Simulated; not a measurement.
Runs of the program on Hf2Pd2Se2Br2O3. The typed cell holds 11 atoms: a = 5.761 Å, b = 5.870 Å, c = 6.872 Å, α = 96.27°, β = 102.51°, γ = 95.11°. The cell was built by a generator and needn't be a form met in nature.

| task | level | U | cell | k mesh | cutoff (eV) | target pressure (GPa) | hubbard projectors | double counting | mesh quality | gap on the mesh (eV) | pressure (GPa) | relaxed volume (Å³/atom) | largest force (eV/Å) |
| --- | --- | --- | --- | --- | --- | --- | --- | --- | --- | --- | --- | --- | --- |
| single point | r2SCANh | - | as given | 2 × 2 × 2 | 500 | - | - | - | coarse | 1.07 | -2.8 | - | (a) |
| relaxation of cell and atoms | PBE | - | relaxed to 20 GPa | 4 × 4 × 3 | 420 | 20 | - | - | not flagged | 0.21 | 20.0 | - | 0.01 |
| relaxation of cell and atoms | PBE+D3(BJ)-ATM | - | relaxed | 4 × 4 × 3 | 420 | - | - | - | not flagged | (c) | 0.0 | 19.72 | - |
| relaxation of cell and atoms | PBE+D4 | - | relaxed | 4 × 4 × 3 | 420 | - | - | - | not flagged | 0.25 | 0.0 | 19.84 | - |
| projected density of states | PBE+U | Hf d U = 4 eV, Pd d U = 4 eV | as given | 5 × 5 × 4 | 420 | - | ortho-atomic (the default) | fll (the default) | not flagged | (d) | 2.2 | - | 0.30 |
| projected density of states | PBE+U | Hf d U = 6 eV, Pd d U = 6 eV | as given | 5 × 5 × 4 | 420 | - | ortho-atomic (the default) | fll (the default) | not flagged | 0.58 | 3.5 | - | (b) |
| projected density of states | PBE+U | Hf d U = 2 eV, Pd d U = 2 eV | as given | 5 × 5 × 4 | 420 | - | ortho-atomic (the default) | fll (the default) | not flagged | 0.45 | 1.1 | - | 0.14 |
| relaxation of cell and atoms | PBE | - | relaxed to 10 GPa | 4 × 4 × 3 | 420 | 10 | - | - | not flagged | 0.17 | 10.0 | - | 0.01 |

Alike in all rows: potentials or basis built-in PAW; no spin polarisation; smearing fermi-dirac 0.05 eV.

Q: Estimate the missing entries.

A: (a) 0.40; (b) 0.47; (c) 0.18; (d) 0.57.

Caveats: some runs use coarse meshes; spin-orbit coupling is left out, which moves the levels of the heavy elements; odd divisions of the mesh miss points on the zone boundary, where band edges often lie, so the gap on the mesh can be too wide (some runs); the plane-wave basis is chosen anew once the cell has moved, so the energies of steps on either side of that aren't comparable (some runs); the density of states is complete only up to the lowest level of the last band computed (some runs); the PAW data sets come from PBE, with cores solved anew for the run's functional, which leaves a small shift of forces and pressure (some runs); the thresholds are loose for stress (some runs); the volume moved by over 15 % (some runs).

A k mesh can miss the band edges, and the runs leave out spin-orbit coupling on Br, Hf, Pd, Se.

Time and hardware: 8 timed runs behind this (inputs of 11 atoms) took 47 s to 2.3 min of wall time each (median 1.7 min), on 8 threads of Arm Neoverse V2. Among them: r2SCANh single point, 47 s; PBE cell relaxation (2 runs), 93 s to 2.3 min each; PBE+D4 cell relaxation, 2 min. Launch command: `dft run input.yaml --threads 8 --pin off --max-ram 20480MiB --backend cpu --events-out ev --progress --plain --runs-dir out`. Each time covers all that its run computed. The hosts were shared with other jobs. The program was a development build.
